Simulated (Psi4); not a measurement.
# C2H2ClSi (SMILES [C]#C[SiH2]Cl): U-r2SCAN/def2-SVP (density fitting, sweep point 7)

Aim: the energy of C2H2ClSi. The job is set up through a Python script.

The results are computed with Psi4 1.11.

### 1 Starting point

C2H2ClSi: 6 atoms, total charge 0, spin state doublet. SMILES: `[C]#C[SiH2]Cl`. The coordinates come from a PBE0-D4/def2-TZVP relaxation.

Bond lengths: C1–C2 1.212 Å, C2–Si3 1.820 Å, Si3–Cl4 2.045 Å, Si3–H5 1.477 Å, Si3–H6 1.477 Å. Angles: C1–C2–Si3 178.6°, C2–Si3–Cl4 109.3°, C2–Si3–H5 109.2°, C2–Si3–H6 109.2°, Cl4–Si3–H5 108.7°, Cl4–Si3–H6 108.7°, H5–Si3–H6 111.7°.

### 2 The energy at U-r2SCAN/def2-SVP (density fitting, sweep point 7)

c2h2clsi.py reads:

```python
import psi4

psi4.set_memory(1600000000)
psi4.set_num_threads(1)
psi4.core.set_output_file('psi4.out', False)

molecule = psi4.geometry("""
0 2
C      0.868400    -2.059200     1.138400
C      0.473000    -1.050800     0.595000
Si    -0.084700     0.485400    -0.206000
Cl    -1.795500     0.115200    -1.263900
H      0.959500     0.950800    -1.141600
H     -0.378700     1.494700     0.831900
symmetry c1
""")

psi4.set_options({
    'basis': 'def2-SVP',
    'reference': 'uks',
    'scf_type': 'df',
    'damping_percentage': 30,
})

e_tot = psi4.energy('r2scan', molecule=molecule)
print('E =', round(e_tot, 9))
for k, v in sorted(psi4.core.scalar_variables().items()):
    print(f'{k:45s} {v:18.10f}')
```

The run is started by

```
python c2h2clsi.py
```

psi4.out:

```text
=> Loading Basis Set <=

    Name: DEF2-SVP
    Role: ORBITAL
    Keyword: BASIS

         ---------------------------------------------------------
                                   SCF
                              UKS Reference
                        1 Threads,   1525 MiB Core
         ---------------------------------------------------------

  ==> Geometry <==

    Molecular point group: c1
    Full point group: C1

    Geometry (in Angstrom), charge = 0, multiplicity = 2:

       Center              X                  Y                   Z               Mass
    ------------   -----------------  -----------------  -----------------  -----------------
         C            1.413288681320    -1.865330004271     1.469686304880    12.000000000000
         C            1.017888681320    -0.856930004271     0.926286304880    12.000000000000
         SI           0.460188681320     0.679269995729     0.125286304880    27.976926534650
         CL          -1.250611318680     0.309069995729    -0.932613695120    34.968852682000
         H            1.504388681320     1.144669995729    -0.810313695120     1.007825032230
         H            0.166188681320     1.688569995729     1.163186304880     1.007825032230

  Running in c1 symmetry.

  Rotational constants: A =      0.40318  B =      0.08402  C =      0.07130 [cm^-1]
  Rotational constants: A =  12087.17873  B =   2518.90711  C =   2137.65689 [MHz]
  Nuclear repulsion =  166.882499206048323

  Charge       = 0
  Multiplicity = 2
  Electrons    = 45
  Nalpha       = 23
  Nbeta        = 22

  ==> Algorithm <==

  SCF Algorithm Type is DF.
  DIIS enabled.
  MOM disabled.
  Fractional occupation disabled.
  Guess Type is SAD.
  Energy threshold   = 1.00e-06
  Density threshold  = 1.00e-06
  Integral threshold = 1.00e-12

  ==> Primary Basis <==

  Basis Set: DEF2-SVP
    Blend: DEF2-SVP
    Number of shells: 34
    Number of basis functions: 74
    Number of Cartesian functions: 78
    Spherical Harmonics?: true
    Max angular momentum: 2

  ==> DFT Potential <==

   => LibXC <=

    Version 7.1.2

   => Composite Functional: R2SCAN <=

    r2SCAN Meta-GGA XC Functional  (0.1021/acs.jpclett.0c02405)

    Deriv               =              1
    GGA                 =           TRUE
    Meta                =           TRUE

    Exchange Hybrid     =          FALSE
    MP2 Hybrid          =          FALSE

   => Exchange Functionals <=

    1.0000   XC_MGGA_X_R2SCAN

   => Correlation Functionals <=

    1.0000   XC_MGGA_C_R2SCAN

   => LibXC Density Thresholds  <==

    XC_MGGA_C_R2SCAN:  1.00E-15
    XC_MGGA_X_R2SCAN:  1.00E-11

   => Molecular Quadrature <=

    Radial Scheme          =       TREUTLER
    Pruning Scheme         =           NONE
    Nuclear Scheme         =       TREUTLER

    Blocking Scheme        =         OCTREE
    BS radius alpha        =              1
    Pruning alpha          =              1
    Radial Points          =             75
    Spherical Points       =            302
    Total Points           =         128816
    Total Blocks           =           1052
    Max Points             =            256
    Max Functions          =             72
    Weights Tolerance      =       1.00E-15

   => Loading Basis Set <=

    Name: (DEF2-SVP AUX)
    Role: JKFIT
    Keyword: DF_BASIS_SCF

  ==> Integral Setup <==

  DFHelper Memory: AOs need 0.020 GiB; user supplied 0.572 GiB.
  SCF_SUBTYPE=INCORE selected. In-core MEM_DF algorithm will be used.
  Using in-core AOs.

  ==> MemDFJK: Density-Fitted J/K Matrices <==

    J tasked:                   Yes
    K tasked:                    No
    wK tasked:                   No
    Memory [MiB]:               585
    Algorithm:                 Core
    Schwarz Cutoff:           1E-12
    Mask sparsity (%):       2.3375
    Fitting Condition:        1E-10

   => Auxiliary Basis Set <=

  Basis Set: (DEF2-SVP AUX)
    Blend: DEF2-UNIVERSAL-JKFIT
    Number of shells: 138
    Number of basis functions: 442
    Number of Cartesian functions: 528
    Spherical Harmonics?: true
    Max angular momentum: 4

  Cached 100.0% of DFT collocation blocks in 0.545 [GiB].

  Minimum eigenvalue in the overlap matrix is 1.6728607473E-03.
  Reciprocal condition number of the overlap matrix is 3.8928258162E-04.
    Using symmetric orthogonalization.

  ==> Pre-Iterations <==

  SCF Guess: Superposition of Atomic Densities via on-the-fly atomic UHF (no occupation information).

   -------------------------
    Irrep   Nso     Nmo
   -------------------------
     A         74      74
   -------------------------
    Total      74      74
   -------------------------

  ==> Iterations <==

                           Total Energy        Delta E     RMS |[F,P]|

   @DF-UKS iter SAD:  -826.17584150209188   -8.26176e+02   0.00000e+00
   @DF-UKS iter   1:  -825.99891294453755    1.76929e-01   9.88321e-03 ADIIS/DIIS
   @DF-UKS iter   2:  -819.25636799765061    6.74254e+00   3.12564e-02 ADIIS/DIIS/DAMP=30%
   @DF-UKS iter   3:  -827.33300288981866   -8.07663e+00   6.53668e-03 ADIIS/DIIS/DAMP=30%
   @DF-UKS iter   4:  -826.24829546556907    1.08471e+00   7.05367e-03 ADIIS/DIIS/DAMP=30%
   @DF-UKS iter   5:  -826.70270756212517   -4.54412e-01   4.21467e-03 ADIIS/DIIS/DAMP=30%
   @DF-UKS iter   6:  -826.41856910260742    2.84138e-01   4.03214e-03 ADIIS/DIIS/DAMP=30%
   @DF-UKS iter   7:  -826.66890241156682   -2.50333e-01   1.75522e-03 ADIIS/DIIS/DAMP=30%
   @DF-UKS iter   8:  -826.56965929489422    9.92431e-02   1.14618e-03 ADIIS/DIIS/DAMP=30%
   @DF-UKS iter   9:  -826.61585071599814   -4.61914e-02   7.79330e-04 ADIIS/DIIS/DAMP=30%
   @DF-UKS iter  10:  -826.58394765029266    3.19031e-02   4.76955e-04 ADIIS/DIIS/DAMP=30%
   @DF-UKS iter  11:  -826.59507640464801   -1.11288e-02   2.07825e-04 ADIIS/DIIS/DAMP=30%
   @DF-UKS iter  12:  -826.58177586320517    1.33005e-02   1.72370e-04 ADIIS/DIIS/DAMP=30%
   @DF-UKS iter  13:  -826.58389948029958   -2.12362e-03   6.00380e-05 DIIS/DAMP=30%
   @DF-UKS iter  14:  -826.57960651217968    4.29297e-03   4.19451e-05 DIIS/DAMP=30%
   @DF-UKS iter  15:  -826.57871307339690    8.93439e-04   3.12589e-05 DIIS/DAMP=30%
   @DF-UKS iter  16:  -826.57851309343107    1.99980e-04   1.06701e-05 DIIS/DAMP=30%
   @DF-UKS iter  17:  -826.57828683806531    2.26255e-04   7.38132e-06 DIIS/DAMP=30%
   @DF-UKS iter  18:  -826.57758757615454    6.99262e-04   8.43691e-06 DIIS/DAMP=30%
   @DF-UKS iter  19:  -826.57779628516562   -2.08709e-04   3.41796e-06 DIIS/DAMP=30%
   @DF-UKS iter  20:  -826.57760256307188    1.93722e-04   2.69795e-06 DIIS/DAMP=30%
   @DF-UKS iter  21:  -826.57757953430519    2.30288e-05   1.20581e-06 DIIS/DAMP=30%
   @DF-UKS iter  22:  -826.57752855163915    5.09827e-05   8.56614e-07 DIIS/DAMP=30%
   @DF-UKS iter  23:  -826.57752125485104    7.29679e-06   1.78290e-07 DIIS/DAMP=30%
   @DF-UKS iter  24:  -826.57748601213666    3.52427e-05   2.60233e-07 DIIS/DAMP=30%
   @DF-UKS iter  25:  -826.57749330872866   -7.29659e-06   4.36854e-08 DIIS/DAMP=30%
   @DF-UKS iter  26:  -826.57748338425631    9.92447e-06   6.59084e-08 DIIS/DAMP=30%
   @DF-UKS iter  27:  -826.57748380829651   -4.24040e-07   1.60237e-08 DIIS/DAMP=30%
  Energy and wave function converged.

  ==> Post-Iterations <==

   Electrons on quadrature grid:
      Nalpha   =   22.9999996975 ; deviation = -3.025e-07
      Nbeta    =   21.9999994907 ; deviation = -5.093e-07
      Ntotal   =   44.9999991881 ; deviation = -8.119e-07

   @Spin Contamination Metric:   5.329064750E-02
   @S^2 Expected:                7.500000000E-01
   @S^2 Observed:                8.032906475E-01
   @S   Expected:                5.000000000E-01
   @S   Observed:                5.000000000E-01

    Orbital Energies [Eh]
    ---------------------

    Alpha Occupied:

       1A   -101.172944     2A    -65.880592     3A    -10.129494
       4A    -10.067996     5A     -9.374206     6A     -7.122466
       7A     -7.115853     8A     -7.115594     9A     -5.267530
      10A     -3.614526    11A     -3.611806    12A     -3.610114
      13A     -0.798821    14A     -0.739465    15A     -0.552024
      16A     -0.430951    17A     -0.381128    18A     -0.373528
      19A     -0.372909    20A     -0.309332    21A     -0.305123
      22A     -0.297652    23A     -0.290812

    Alpha Virtual:

      24A     -0.063123    25A     -0.047303    26A      0.026237
      27A      0.055355    28A      0.075549    29A      0.101736
      30A      0.177524    31A      0.293069    32A      0.304067
      33A      0.305317    34A      0.365458    35A      0.383264
      36A      0.387616    37A      0.396300    38A      0.471088
      39A      0.474303    40A      0.542585    41A      0.544788
      42A      0.567686    43A      0.582382    44A      0.658151
      45A      0.698619    46A      0.703366    47A      0.726403
      48A      0.745308    49A      0.775019    50A      0.785858
      51A      0.847907    52A      0.889074    53A      0.946916
      54A      0.967015    55A      0.987580    56A      1.013170
      57A      1.063413    58A      1.344031    59A      1.399665
      60A      1.488942    61A      1.498919    62A      1.507272
      63A      1.532592    64A      1.637736    65A      1.646578
      66A      1.716678    67A      1.905966    68A      1.910528
      69A      2.043953    70A      2.200218    71A      2.220302
      72A      2.509637    73A      2.515883    74A      3.023705

    Beta Occupied:

       1A   -101.172955     2A    -65.880383     3A    -10.104698
       4A    -10.069792     5A     -9.374214     6A     -7.122542
       7A     -7.115807     8A     -7.115602     9A     -5.267365
      10A     -3.614342    11A     -3.611379    12A     -3.609938
      13A     -0.798888    14A     -0.720130    15A     -0.545920
      16A     -0.416340    17A     -0.380737    18A     -0.373545
      19A     -0.309642    20A     -0.301040    21A     -0.283955
      22A     -0.279117

    Beta Virtual:

      23A     -0.201963    24A     -0.039906    25A     -0.019002
      26A      0.027822    27A      0.062226    28A      0.078966
      29A      0.107539    30A      0.177353    31A      0.293637
      32A      0.304923    33A      0.307552    34A      0.386370
      35A      0.387519    36A      0.418060    37A      0.467580
      38A      0.489386    39A      0.496743    40A      0.556706
      41A      0.560842    42A      0.569591    43A      0.593102
      44A      0.661351    45A      0.700629    46A      0.703486
      47A      0.726298    48A      0.746655    49A      0.774857
      50A      0.787859    51A      0.851431    52A      0.888185
      53A      0.947367    54A      0.968259    55A      0.987401
      56A      1.016280    57A      1.097883    58A      1.344020
      59A      1.418816    60A      1.502424    61A      1.521745
      62A      1.550019    63A      1.550597    64A      1.652765
      65A      1.681652    66A      1.720353    67A      1.927828
      68A      1.931037    69A      2.047041    70A      2.219081
      71A      2.256546    72A      2.567892    73A      2.573139
      74A      3.074584

    Final Occupation by Irrep:
              A
    DOCC [    22 ]
    SOCC [     1 ]
    NA   [    23 ]
    NB   [    22 ]

  @DF-UKS Final Energy:  -826.57748380829651

   => Energetics <=

    Nuclear Repulsion Energy =            166.8824992060483225
    One-Electron Energy =               -1470.8632335711754422
    Two-Electron Energy =                 537.9764276221968657
    DFT Exchange-Correlation Energy =     -60.5731770653663091
    Empirical Dispersion Energy =           0.0000000000000000
    VV10 Nonlocal Energy =                  0.0000000000000000
    Total Energy =                       -826.5774838082965061

  UHF NO Occupations:
  HONO-2 :   21  A 1.9870240
  HONO-1 :   22  A 1.9867971
  HONO-0 :   23  A 1.0000000
  LUNO+0 :   24  A 0.0132029
  LUNO+1 :   25  A 0.0129760
  LUNO+2 :   26  A 0.0003883
  LUNO+3 :   27  A 0.0002350

Computation Completed

Properties will be evaluated at   0.000000,   0.000000,   0.000000 [a0]

Properties computed using the SCF density matrix

 Multipole Moments:

 ------------------------------------------------------------------------------------
     Multipole            Electronic (a.u.)      Nuclear  (a.u.)        Total (a.u.)
 ------------------------------------------------------------------------------------

 L = 1.  Multiply by 2.5417464519 to convert [e a0] to [Debye]
 Dipole X            :         -2.3861839            2.7209990            0.3348151
 Dipole Y            :         -2.2041077            2.3879521            0.1838444
 Dipole Z            :         -1.0110000            1.1872842            0.1762842
 Magnitude           :                                                    0.4206852

 ------------------------------------------------------------------------------------

	total time  =         16 seconds =       0.27 minutes
```

The script printed:

```text
E = -826.577483808
CURRENT ENERGY                                   -826.5774838083
CURRENT REFERENCE ENERGY                         -826.5774838083
DD SOLVATION ENERGY                                 0.0000000000
DFT FUNCTIONAL TOTAL ENERGY                      -826.5774838083
DFT TOTAL ENERGY                                 -826.5774838083
DFT VV10 ENERGY                                     0.0000000000
DFT XC ENERGY                                     -60.5731770654
GRID ELECTRONS ALPHA                               22.9999996975
GRID ELECTRONS BETA                                21.9999994907
GRID ELECTRONS TOTAL                               44.9999991881
NUCLEAR REPULSION ENERGY                          166.8824992060
ONE-ELECTRON ENERGY                             -1470.8632335712
PCM POLARIZATION ENERGY                             0.0000000000
PE ENERGY                                           0.0000000000
SCF ITERATION ENERGY                             -826.5774838083
SCF ITERATIONS                                     27.0000000000
SCF TOTAL ENERGY                                 -826.5774838083
TWO-ELECTRON ENERGY                               537.9764276222
XC GRID RADIAL POINTS                              75.0000000000
XC GRID SPHERICAL POINTS                          302.0000000000
XC GRID TOTAL POINTS                           128816.0000000000
```

Run time: 17 s. Hardware: 1 thread of Intel Xeon 6975P-C (Granite Rapids), shared host; peak memory 0.78 GiB.

### 3 Results

At U-r2SCAN/def2-SVP (density fitting, sweep point 7):

| quantity | value |
| --- | --- |
| total energy | -826.57748 Eh |
| dipole moment | 1.07 D |
| HOMO energy (highest over α and β) | -7.60 eV |
| LUMO energy (lowest over α and β) | -5.50 eV |
| ⟨S²⟩ | 0.803 |
